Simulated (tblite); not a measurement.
# C2H11FSSi4: the cost of one run

Computed with tblite 0.8.0 and PySCF 2.14.0, with density-fitted response routines of our own, on a single molecule in the gas phase. Atoms count from 0, in the outputs and in this text.

## Step 1: Starting geometry

19 atoms, charge 0, multiplicity 1; geometry from: force field or distance geometry start.

Bonds of the start (Å): F0–C1 1.38, C1–Si2 1.87, C1–C3 1.51, C3–Si4 1.85, Si4–Si5 2.23, Si5–S6 2.12, S6–Si7 2.15, Si5–C1 1.83, Si2–H8 1.47, Si2–H9 1.47, Si2–H10 1.49, C3–H11 1.10, C3–H12 1.12, Si4–H13 1.45, Si4–H14 1.47, Si5–H15 1.46, Si7–H16 1.48, Si7–H17 1.48, Si7–H18 1.45.

## Step 2: Geometry optimisation with GFN2-xTB

What the job is given:

```
{"job": {"kind": "relax", "xc": "GFN2-xTB", "basis": "xTB"}, "charge": 0, "multiplicity": 1}
F     -2.105500    -0.062700     1.477000
C     -0.997800    -0.230900     0.674100
Si    -0.014600    -1.723400     1.209800
C     -1.412300    -0.189100    -0.780000
Si    -2.137000     1.479300    -0.422900
Si    -0.105900     1.354100     0.478700
S      1.401200     1.491000    -1.005900
Si     3.024800     0.125900    -0.677400
H      0.658800    -1.554900     2.506100
H      0.898200    -2.201600     0.164700
H     -1.008300    -2.815800     1.392900
H     -0.558400    -0.172600    -1.474600
H     -2.171400    -0.981900    -0.992700
H     -3.240300     1.484400     0.517800
H     -2.262600     2.380200    -1.577000
H     -0.014900     2.243800     1.637100
H      3.025500    -0.784700    -1.845400
H      2.703800    -0.621100     0.557700
H      4.307000     0.789300    -0.507600
```

The run is started by

```sh
$ OMP_NUM_THREADS=1 python probes_run.py task.json out
```

One launch serves the whole session: the jobs run in the order shown.

Q: Estimate the wall time and peak memory of this first job on 1 thread of Arm Neoverse V2, shared host.

About 2.2 s, with a peak of 0.18 GiB.
